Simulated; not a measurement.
# Si3B2: a trial structure relaxed

Where does Si3B2 go from the start given, A-type sesquioxide type (P-3m1, No. 164)?

Program: an electronic-structure code. Level of theory: DFT r2SCAN, scalar-relativistic, plane waves, PAW. These are calculated values, not measurements.

### Step 1. Starting point

Symmetry: P-3m1, No. 164, trigonal system. The conventional cell has a = 3.471 Å, b = 3.471 Å, c = 5.400 Å, α = 90.00°, β = 90.00°, γ = 120.00°. Si (site symmetry -3m) is surrounded by 6 B at 2.40 Å. Around Si (site symmetry 3m) lie 4 B at 2.09 to 2.16 Å. B (site symmetry 3m) has 7 Si at 2.09 to 2.40 Å as nearest neighbours.

As a file:

```
Si B
1.0
     3.47091    0.00000    0.00000
    -1.73545    3.00589    0.00000
     0.00000    0.00000    5.40017
Si B
3 2
Cartesian
  0.0000 0.0000 0.0000
  0.0000 2.0039 3.4831
  1.7355 1.0020 1.9171
  0.0000 2.0039 1.3230
  1.7355 1.0020 4.0771
```

### Step 2. A first look at the start

The input, input.yaml:

```yaml
crystal:
  lattice:
    - [3.4709076972, 0.0, 0.0]
    - [-1.7354538486, 3.00589424, 0.0]
    - [0.0, 0.0, 5.4001685746]
  atoms:
    - { symbol: Si, position: [0.0, 0.0, 0.0] }
    - { symbol: Si, position: [0.3333333333, 0.6666666667, 0.645] }
    - { symbol: Si, position: [0.6666666667, 0.3333333333, 0.355] }
    - { symbol: B, position: [0.3333333333, 0.6666666667, 0.245] }
    - { symbol: B, position: [0.6666666667, 0.3333333333, 0.755] }
basis:
  ecutwfc: 500
kpoints:
  mp_grid: { grid: [6, 6, 4] }
hamiltonian:
  xc: r2scan
scf:
  occupations: { method: gaussian, width: 0.1 }
  lower_state_search: "off"
output:
  forces: true
  stress: true
  eigenvalues: true
```

On the command line:

```sh
dft run input.yaml --threads 1 --pin off --max-ram 2560MiB --backend cpu --events-out ev --progress --plain --runs-dir out
```

Log, shortened:

```text
[...]
SCF converged after 7 iterations
Free energy (F): -2227.282114 eV
[...]
E sigma→0 (E₀):  -2227.279242 eV
Entropy (-TS):   -0.005744 eV (-1.149 meV/atom)
Fermi energy:    11.241267 eV
[...]
--- Forces (eV/Å), atoms counted from 1 ---
  atom   1  Si     0.00000000    -0.00000000     0.00000000
  atom   2  Si     0.00000000    -0.00000000     0.53161802
  atom   3  Si    -0.00000000     0.00000000    -0.53161802
  atom   4  B      0.00000000    -0.00000000     0.41441264
  atom   5  B     -0.00000000     0.00000000    -0.41441264
[...]
--- Stress (GPa, compression-positive) ---
       -1.430772       0.000000      -0.000000
        0.000000      -1.430772       0.000000
       -0.000000       0.000000       4.980531
  P = ⅓ Tr σ = 0.7063 GPa (7.063 kbar)
--- Band table (eV; the first three rows and the last of 24) ---
  k-point 0: bands = ["-5.2588", "-0.6144", "0.2200", "7.8547", "7.8547", "9.9371", "9.9371", "10.2714", "12.2119", "12.2119", "13.3590", "14.3757", "15.0601", "15.0601"]
[...]
```

It took 4.3 s on 1 thread of Arm Neoverse V2, shared host; peak memory 0.43 GiB.

The probe gives pressure 0.7 GPa, largest force 0.53 eV/Å, gap on this mesh none (metal). With stress or forces this large, a rough relaxation on a coarse mesh goes ahead of the careful one.

### Step 3. Rough relaxation on the coarse mesh

Edit input.yaml of step 2 so:

```diff
@@ -24 +24,6 @@
   eigenvalues: true
+relax:
+  adjacent_minimum: "off"
+  f_tol: 0.04
+  max_steps: 70
+  cell: { stress_tol: 0.4 }
```

On the command line:

```sh
dft run input.yaml --threads 1 --pin off --max-ram 2560MiB --backend cpu --events-out ev --progress --plain --runs-dir out
```

Log:

```text
Warning: RAYON_NUM_THREADS=1 ignored (pool sized by the plan → 1); use --threads N
Engine: dft, aarch64-unknown-linux-gnu
Pseudopotentials: kind: paw
Pseudopotential: Si, paw, valence charge 4, recommended cutoff 500 eV (meta_gga), Si.paw
Pseudopotential: B, paw, valence charge 3, recommended cutoff 500 eV (meta_gga), B.paw
Functional definition: r2SCAN
  parameter k0 = 0.174
  parameter k1 = 0.065
  parameter a1 = 4.9479
  exchange = r2scan_x(k0 = k0, k1 = k1, a1 = a1)
  correlation = r2scan_c
Crystal: 5 atoms, lattice volume = 56.341 Å³
Basis set: ecut = 500 eV, 1435 PW (Γ), exchange–correlation on 108×108×160 points (64 copies of the dense FFT grid, shifted against one another)
Bands: 14, of which v1, the nominal top of the filled ones, is band 9 counted from 1 (8 counted from 0)
Symmetry: 12 space group operations
Space group: P-3m1 (ITA 164), of the structure as read, at distance tolerance 3.8e-5 Å
k-points: 24 of 144
Non-local potential: Si, projectors of the file, l = 0: 2, l = 1: 2, l = 2: 2
Non-local potential: B, projectors of the file, l = 0: 2, l = 1: 2, l = 2: 1
PAW form: soft (Blöchl's): semilocal exchange-correlation on the pseudo side does not see the compensation charge
PAW frozen core: Si, regenerated for the run's functional (the file was generated under x = pbe(κ = 0.804, μ = 0.2195149727645171), c = pbe(β = 0.06672455060314922))
PAW frozen core: B, regenerated for the run's functional (the file was generated under x = pbe(κ = 0.804, μ = 0.2195149727645171), c = pbe(β = 0.06672455060314922))
PAW one-centre angular grid: Si, 302 points (default); XC on 160 Gauss nodes
PAW one-centre angular grid: B, 302 points (default); XC on 160 Gauss nodes
Initial density: superposition of atomic densities (neutral atoms: chi_scale 0, normalization atom), corrected by the library's trained network
Initial wavefunctions: pseudopotential atomic-orbital guess
Functional: x = r2scan, c = r2scan; τ floored in thin density (d = 2e-4 eV/Å³)
SCF iter   1: F=-2227.268706 eV  HF=-2227.188042 eV  |F-HF|=8.07e-2  |Δ(HF+E_count)|=         —  Δρ=5.47e-3  dr2=1.79e-2  dr2_τ=2.19e-1  ethr=1.77e-3  ⟨swp⟩=6.2  Hψ=2318  notcnv=0
preconditioner: auto → none  [metal: Δε(μ)=0.117 eV  Ē_g=9.963 eV  σ=0.100 eV  W_gap=0.47  n_scr=8 (ndim 8)  ℏωp=21.0 eV  f_vac=0.000  D(μ)=1.25/eV (n_scr^D=2)  sad-step TF]
SCF iter   2: F=-2227.280015 eV  HF=-2227.281077 eV  |F-HF|=1.06e-3  |Δ(HF+E_count)|=   9.30e-2  Δρ=4.38e-3  dr2=9.88e-3  dr2_τ=3.66e-5  ethr=9.97e-5  ⟨swp⟩=2.0  Hψ=938  notcnv=0  defer=22
SCF iter   3: F=-2227.281325 eV  HF=-2227.282337 eV  |F-HF|=1.01e-3  |Δ(HF+E_count)|=   1.26e-3  Δρ=8.96e-4  dr2=1.33e-3  dr2_τ=1.80e-5  ethr=5.49e-5  ⟨swp⟩=2.4  Hψ=626  notcnv=0  defer=22
SCF iter   4: F=-2227.281799 eV  HF=-2227.282045 eV  |F-HF|=2.46e-4  |Δ(HF+E_count)|=   2.93e-4  Δρ=8.91e-4  dr2=6.69e-4  dr2_τ=4.70e-6  ethr=7.40e-6  ⟨swp⟩=2.2  Hψ=576  notcnv=0  defer=22
SCF iter   5: F=-2227.282092 eV  HF=-2227.282075 eV  |F-HF|=1.67e-5  |Δ(HF+E_count)|=   3.05e-5  Δρ=4.23e-4  dr2=8.23e-5  dr2_τ=4.69e-7  ethr=3.72e-6  ⟨swp⟩=2.3  Hψ=548  notcnv=0  defer=22
SCF iter   6: F=-2227.282113 eV  HF=-2227.282114 eV  |F-HF|=1.46e-6  |Δ(HF+E_count)|=   3.91e-5  Δρ=6.78e-5  dr2=3.33e-6  dr2_τ=6.35e-8  ethr=4.57e-7  ⟨swp⟩=2.6  Hψ=543  notcnv=0  defer=22
SCF iter   7: F=-2227.282114 eV  HF=-2227.282114 eV  |F-HF|=2.27e-8  |Δ(HF+E_count)|=   8.06e-8  Δρ=6.13e-6  dr2=2.19e-8  dr2_τ=1.86e-9  ethr=5.56e-10  ⟨swp⟩=7.7  Hψ=1855  notcnv=0
SCF 1 converged in 7 iterations: F = -2227.282114 eV  dr2 = 2.19e-8
relax step   1: F+E_penalty+E_count = -2227.28211419 eV  Δ(F+E_penalty+E_count) = +0.000e0 eV  max|allowed force component| = 5.316e-1 eV/Å  Δτ_max = 0.0000 Å  P = +0.706 GPa  Ω = 56.341 Å³  (7 SCF iters, dr2 threshold 1.00e-7 eV, accepted)
Crystal: 5 atoms, lattice volume = 57.137 Å³
Basis set: ecut = 500 eV, 1461 PW (Γ), exchange–correlation on 108×108×160 points (64 copies of the dense FFT grid, shifted against one another)
Initial density: handed on by an earlier stage of this run
Initial wavefunctions: those handed on with the density
iter 1 solved again at ethr=1.38e-4 eV; its pass at ethr=3.10e-3 eV (dr2=2.48e-2 eV) is discarded
SCF iter   1: F=-2227.320254 eV  HF=-2227.337177 eV  |F-HF|=1.69e-2  |Δ(HF+E_count)|=         —  Δρ=3.76e-3  dr2=2.53e-2  dr2_τ=4.83e-3  ethr=1.38e-4  ⟨swp⟩=1.0  Hψ=2631  notcnv=0
preconditioner: auto → none  [metal: Δε(μ)=0.068 eV  Ē_g=9.881 eV  σ=0.100 eV  W_gap=0.35  n_scr=8 (ndim 8)  ℏωp=20.8 eV  f_vac=0.000  D(μ)=1.16/eV (n_scr^D=2)]
SCF iter   2: F=-2227.320966 eV  HF=-2227.340676 eV  |F-HF|=1.97e-2  |Δ(HF+E_count)|=   3.50e-3  Δρ=2.72e-3  dr2=2.24e-2  dr2_τ=1.45e-4  ethr=1.38e-4  ⟨swp⟩=2.0  Hψ=688  notcnv=0
SCF iter   3: F=-2227.335762 eV  HF=-2227.335715 eV  |F-HF|=4.65e-5  |Δ(HF+E_count)|=   4.96e-3  Δρ=1.15e-3  dr2=4.52e-4  dr2_τ=8.85e-6  ethr=1.25e-4  ⟨swp⟩=2.0  Hψ=548  notcnv=0
SCF iter   4: F=-2227.335809 eV  HF=-2227.335809 eV  |F-HF|=3.77e-7  |Δ(HF+E_count)|=   9.37e-5  Δρ=2.03e-4  dr2=1.61e-5  dr2_τ=1.25e-6  ethr=2.51e-6  ⟨swp⟩=2.7  Hψ=595  notcnv=0
SCF iter   5: F=-2227.335813 eV  HF=-2227.335812 eV  |F-HF|=6.08e-7  |Δ(HF+E_count)|=   3.51e-6  Δρ=5.09e-5  dr2=6.74e-7  dr2_τ=4.79e-8  ethr=8.94e-8  ⟨swp⟩=2.5  Hψ=547  notcnv=0
SCF iter   6: F=-2227.335813 eV  HF=-2227.335813 eV  |F-HF|=2.90e-8  |Δ(HF+E_count)|=   6.95e-7  Δρ=1.08e-5  dr2=3.37e-8  dr2_τ=7.28e-10  ethr=2.78e-9  ⟨swp⟩=6.2  Hψ=1742  notcnv=0
SCF 2 converged in 6 iterations: F = -2227.335813 eV  dr2 = 3.37e-8
relax step   2: F+E_penalty+E_count = -2227.33581294 eV  Δ(F+E_penalty+E_count) = -5.370e-2 eV  max|allowed force component| = 4.378e-1 eV/Å  Δτ_max = 0.0391 Å  P = +0.463 GPa  Ω = 57.137 Å³  energy of the carried Pulay correction = -7.150e-5 eV  (6 SCF iters, dr2 threshold 5.00e-7 eV, accepted)
Crystal: 5 atoms, lattice volume = 57.679 Å³
iter 1 solved again at ethr=3.02e-5 eV; its pass at ethr=3.10e-3 eV (dr2=5.43e-3 eV) is discarded
SCF iter   1: F=-2227.356605 eV  HF=-2227.358611 eV  |F-HF|=2.01e-3  |Δ(HF+E_count)|=         —  Δρ=2.60e-3  dr2=5.82e-3  dr2_τ=2.24e-3  ethr=3.02e-5  ⟨swp⟩=1.5  Hψ=2657  notcnv=0
preconditioner: auto → none  [insulator: Δε(μ)=0.130 eV  Ē_g=9.818 eV  σ=0.100 eV  W_gap=0.58  n_scr=8 (ndim 8)  ℏωp=20.7 eV  f_vac=0.000  D(μ)=1.00/eV (n_scr^D=2)  ε∞_Penn≈5.5]
SCF iter   2: F=-2227.357037 eV  HF=-2227.360032 eV  |F-HF|=3.00e-3  |Δ(HF+E_count)|=   1.42e-3  Δρ=1.42e-3  dr2=3.74e-3  dr2_τ=2.34e-5  ethr=3.02e-5  ⟨swp⟩=2.3  Hψ=599  notcnv=0
SCF iter   3: F=-2227.359277 eV  HF=-2227.359321 eV  |F-HF|=4.40e-5  |Δ(HF+E_count)|=   7.11e-4  Δρ=9.00e-4  dr2=3.44e-4  dr2_τ=5.42e-6  ethr=2.08e-5  ⟨swp⟩=2.0  Hψ=549  notcnv=0
SCF iter   4: F=-2227.359369 eV  HF=-2227.359362 eV  |F-HF|=6.71e-6  |Δ(HF+E_count)|=   4.13e-5  Δρ=2.45e-4  dr2=1.73e-5  dr2_τ=5.52e-7  ethr=1.91e-6  ⟨swp⟩=2.3  Hψ=530  notcnv=0
SCF iter   5: F=-2227.359372 eV  HF=-2227.359371 eV  |F-HF|=3.66e-7  |Δ(HF+E_count)|=   8.83e-6  Δρ=4.67e-5  dr2=6.62e-7  dr2_τ=4.62e-8  ethr=9.61e-8  ⟨swp⟩=2.5  Hψ=552  notcnv=0
SCF iter   6: F=-2227.359372 eV  HF=-2227.359372 eV  |F-HF|=2.08e-8  |Δ(HF+E_count)|=   4.70e-7  Δρ=8.45e-6  dr2=2.11e-8  dr2_τ=2.18e-10  ethr=2.78e-9  ⟨swp⟩=5.5  Hψ=1694  notcnv=0
SCF 3 converged in 6 iterations: F = -2227.359372 eV  dr2 = 2.11e-8
relax step   3: F+E_penalty+E_count = -2227.35937180 eV  Δ(F+E_penalty+E_count) = -2.356e-2 eV  max|allowed force component| = 1.305e-1 eV/Å  Δτ_max = 0.0280 Å  P = +0.348 GPa  Ω = 57.679 Å³  energy of the carried Pulay correction = -1.197e-4 eV  (6 SCF iters, dr2 threshold 5.00e-7 eV, accepted)
Crystal: 5 atoms, lattice volume = 57.882 Å³
Basis set: ecut = 500 eV, 1473 PW (Γ), exchange–correlation on 108×108×160 points (64 copies of the dense FFT grid, shifted against one another)
iter 1 solved again at ethr=3.17e-6 eV; its pass at ethr=3.10e-3 eV (dr2=5.71e-4 eV) is discarded
SCF iter   1: F=-2227.360900 eV  HF=-2227.361023 eV  |F-HF|=1.24e-4  |Δ(HF+E_count)|=         —  Δρ=7.59e-4  dr2=5.65e-4  dr2_τ=8.77e-5  ethr=3.17e-6  ⟨swp⟩=2.4  Hψ=2563  notcnv=0
preconditioner: auto → none  [metal: Δε(μ)=0.110 eV  Ē_g=9.787 eV  σ=0.100 eV  W_gap=0.49  n_scr=8 (ndim 8)  ℏωp=20.7 eV  f_vac=0.000  D(μ)=0.95/eV (n_scr^D=2)]
SCF iter   2: F=-2227.360964 eV  HF=-2227.361255 eV  |F-HF|=2.91e-4  |Δ(HF+E_count)|=   2.31e-4  Δρ=4.43e-4  dr2=3.73e-4  dr2_τ=3.13e-6  ethr=3.14e-6  ⟨swp⟩=2.4  Hψ=611  notcnv=0
SCF iter   3: F=-2227.361184 eV  HF=-2227.361185 eV  |F-HF|=1.05e-6  |Δ(HF+E_count)|=   6.98e-5  Δρ=2.60e-4  dr2=3.04e-5  dr2_τ=2.48e-7  ethr=2.07e-6  ⟨swp⟩=2.0  Hψ=452  notcnv=0
SCF iter   4: F=-2227.361193 eV  HF=-2227.361191 eV  |F-HF|=1.39e-6  |Δ(HF+E_count)|=   6.36e-6  Δρ=8.95e-5  dr2=2.30e-6  dr2_τ=5.51e-8  ethr=1.69e-7  ⟨swp⟩=2.3  Hψ=498  notcnv=0
SCF iter   5: F=-2227.361193 eV  HF=-2227.361193 eV  |F-HF|=4.67e-8  |Δ(HF+E_count)|=   1.59e-6  Δρ=1.43e-5  dr2=6.14e-8  dr2_τ=9.30e-10  ethr=2.78e-9  ⟨swp⟩=6.4  Hψ=1752  notcnv=0
SCF 4 converged in 5 iterations: F = -2227.361193 eV  dr2 = 6.14e-8
relax step   4: F+E_penalty+E_count = -2227.36119295 eV  Δ(F+E_penalty+E_count) = -1.821e-3 eV  max|allowed force component| = 1.056e-2 eV/Å  Δτ_max = 0.0116 Å  P = -0.024 GPa  Ω = 57.882 Å³  energy of the carried Pulay correction = -1.375e-4 eV  (5 SCF iters, dr2 threshold 5.00e-7 eV, accepted)
Basis set: ecut = 500 eV, 1473 PW (Γ), exchange–correlation on 108×108×180 points (64 copies of the dense FFT grid, shifted against one another)
Initial wavefunctions: pseudopotential atomic-orbital guess (no wavefunctions were taken with the density)
iter 1 solved again at ethr=3.04e-7 eV; its pass at ethr=3.10e-3 eV (dr2=5.47e-5 eV) is discarded
SCF iter   1: F=-2227.361341 eV  HF=-2227.361340 eV  |F-HF|=6.99e-7  |Δ(HF+E_count)|=         —  Δρ=2.83e-5  dr2=9.14e-8  dr2_τ=1.03e-7  ethr=3.04e-7  ⟨swp⟩=3.1  Hψ=3346  notcnv=0
preconditioner: auto → none  [metal: Δε(μ)=0.113 eV  Ē_g=9.788 eV  σ=0.100 eV  W_gap=0.50  n_scr=8 (ndim 8)  ℏωp=20.7 eV  f_vac=0.000  D(μ)=0.95/eV (n_scr^D=2)]
SCF iter   2: F=-2227.361339 eV  HF=-2227.361339 eV  |F-HF|=1.63e-7  |Δ(HF+E_count)|=   8.25e-7  Δρ=1.47e-5  dr2=2.37e-8  dr2_τ=4.54e-9  ethr=5.08e-10  ⟨swp⟩=2.0  Hψ=547  notcnv=0
SCF iter   3: F=-2227.361339 eV  HF=-2227.361339 eV  |F-HF|=7.52e-9  |Δ(HF+E_count)|=   1.73e-7  Δρ=1.91e-6  dr2=9.49e-9  dr2_τ=6.21e-11  ethr=1.31e-10  ⟨swp⟩=2.0  Hψ=551  notcnv=0
SCF iter   4: F=-2227.361339 eV  HF=-2227.361339 eV  |F-HF|=5.44e-10  |Δ(HF+E_count)|=   1.29e-9  Δρ=8.13e-7  dr2=9.63e-10  dr2_τ=9.87e-12  ethr=1.78e-11  ⟨swp⟩=3.3  Hψ=1383  notcnv=0
SCF 5 converged in 4 iterations: F = -2227.361339 eV  dr2 = 9.63e-10
relax step   5: F+E_penalty+E_count = -2227.36133942 eV  Δ(F+E_penalty+E_count) = -1.465e-4 eV  max|allowed force component| = 1.065e-2 eV/Å  Δτ_max = 0.0000 Å  P = -0.021 GPa  Ω = 57.882 Å³  stress off target by 4.19e-2 GPa  SCF on the basis re-selected at this cell (its energy is not comparable with the rows above)  (4 SCF iters)
basis re-selected at this cell: Δ(F+E_penalty+E_count) = -1.465e-4 eV, ΔP = +0.003 GPa vs the last step (what re-selecting the basis moved, of the pressure what is left beyond the Pulay correction that the steps carried, after the strain that the cell walked since its last selection, with what the two solves' SCF thresholds leave and, on support functions, any second-order correction that the steps lacked; it is no measure of the basis error at this ecutwfc). The dense FFT grid was sized anew with the basis: this SCF ran on 27×27×45 points, the steps before it on 27×27×40, so part of this shift can come from that change (see relax.cell in the input reference). This SCF's stress stands 4.19e-2 GPa from its target on what of the cell is left free (relax.cell.stress_tol is 4.00e-1 GPa) and its largest allowed force component is 1.06e-2 eV/Å (relax.f_tol is 4.00e-2 eV/Å): within both
SCF converged after 4 iterations
Free energy (F): -2227.361339 eV
Harris-Foulkes:  -2227.361339 eV  (|F-HF|=5.44e-10)
Internal energy: -2227.356604 eV  (E = F + TS)
E sigma→0 (E₀):  -2227.358972 eV
Entropy (-TS):   -0.004735 eV (-0.947 meV/atom)
Fermi energy:    10.898280 eV
--- Per-component energies (eV) ---
  E_band       = 73.009807
  E_kinetic    = 222.478691
  E_local      = -45.166635  (includes V_loc(G=0)·N_el)
  E_nonlocal   = 95.677495
  E_hartree    = 18.788165
  E_xc         = -219.809085
  E_vxc        = -236.343632  (∫ρ·V_xc dr)
  E_paw        = -1717.090451  (= ΣΔE_a)
  E_vpaw       = -11.681607  (= ΣTr[D̂ρ^β])
  E_aug_tail   = 0.000012  (compensation charges beyond the density's cutoff)
  E_vtau       = 10.469197  (kinetic-family band-sum trace: ∫τ·v_τ [+ j·A + Jᵃ·Aᵃ] dr)
  E_ewald      = -581.968613
  E_core_change = -0.266183  (= ΣΔE_core)
  E_smearing   = -0.004735  (= −TS)
  E_closure    = -0.000000  (closes the sum)
  Σ components = -2227.361339   (vs F -2227.361339, Δ=0.00e0)
--- Forces (eV/Å), atoms counted from 1 ---
  atom   1  Si    -0.00000000    -0.00000000     0.00000000
  atom   2  Si     0.00000000     0.00000000     0.01064815
  atom   3  Si     0.00000000    -0.00000000    -0.01064815
  atom   4  B      0.00000000     0.00000000     0.00038382
  atom   5  B      0.00000000    -0.00000000    -0.00038382
  max |Σ_I F_I| component: 1.11e-16 eV/Å
--- Stress (GPa, compression-positive) ---
       -0.041919      -0.000000       0.000000
       -0.000000      -0.041919       0.000000
       -0.000000       0.000000       0.021525
  P = ⅓ Tr σ = -0.0208 GPa (-0.208 kbar)
--- Band table (eV; the first three rows and the last of 24) ---
  k-point 0: bands = ["-5.3618", "-1.1350", "-0.0584", "7.7072", "7.7072", "9.6976", "9.6976", "9.9292", "11.8453", "11.8453", "13.0548", "13.2562", "14.8573", "14.8573"]
  k-point 1: bands = ["-5.1059", "-2.6070", "1.9575", "7.8362", "7.8362", "8.1061", "9.5960", "9.5960", "11.7051", "11.7051", "12.0894", "13.8372", "13.8372", "14.6562"]
  k-point 2: bands = ["-4.6333", "-3.6247", "4.4842", "5.3556", "8.0002", "8.0002", "9.4217", "9.4217", "11.7322", "11.7322", "12.0335", "13.1006", "13.1006", "14.6038"]
  k-point 23: bands = ["-0.2341", "-0.2341", "1.5537", "1.6400", "1.6400", "2.5769", "8.3845", "8.3845", "11.0198", "11.5543", "11.5543", "11.6968", "16.2342", "17.2353"]
--- Relaxed structure (4 steps of the walk, 4 accepted, 1 SCFs on fresh bases) ---
  F+E_penalty+E_count = -2227.36133942 eV   max|allowed force component| = 1.065e-2 eV/Å   (the final SCF, on the basis selected at the relaxed cell)
  cell:  # Å, volume = 57.8816 Å³
    - [3.459248099103205, 2.7899441327414537e-33, 1.3759465184003125e-17]
    - [-1.7296240495516024, 2.995796731816405, -6.879732592001565e-18]
    - [2.1407492786246975e-17, 7.234499802740924e-33, 5.5852973786800515]
  atoms:
    - { symbol: Si, position: [-1.6532158761301133e-34, -8.649690299607509e-35, 1.2046314749340726e-19] }
    - { symbol: Si, position: [0.3333333333333333, 0.6666666666666666, 0.6524746941501607] }
    - { symbol: Si, position: [0.6666666666666666, 0.3333333333333333, 0.34752530584983937] }
    - { symbol: B, position: [0.3333333333333333, 0.6666666666666666, 0.2577546356103525] }
    - { symbol: B, position: [0.6666666666666666, 0.3333333333333333, 0.7422453643896476] }
```

Wall time 21 s (1 thread of Arm Neoverse V2, shared host); peak memory 0.46 GiB.

The steps of the relaxation:

| step | energy from step 1 (eV/cell) | largest force component (eV/Å) | pressure (GPa) | volume (Å³) |
| --- | --- | --- | --- | --- |
| 1 | 0.0000 | 0.5316 | 0.71 | 56.34 |
| 2 | -0.0537 | 0.4378 | 0.46 | 57.14 |
| 3 | -0.0773 | 0.1305 | 0.35 | 57.68 |
| 4 | -0.0791 | 0.0106 | -0.02 | 57.88 |
| 5 | -0.0792 | 0.0106 | -0.02 | 57.88 |

Step 1 is the start. Step 5 repeats the geometry before it on a plane-wave basis chosen anew for that cell, so its energy need not be comparable with the rows above.

|  | before | after | change |
| --- | --- | --- | --- |
| a (Å) | 3.471 | 3.459 | -0.3 % |
| b (Å) | 3.471 | 3.459 | -0.3 % |
| c (Å) | 5.400 | 5.585 | +3.4 % |
| volume (Å³/atom) | 11.27 | 11.58 | +2.7 % |
| shortest distance (Å) | 2.090 | 2.059 | -1.5 % |
| space group (0.01 Å) | P-3m1 | P-3m1 | same |

The run keeps the 12 symmetry operations of the start, so it could not have lowered the symmetry.

(Part 1 of 2 ends here.)
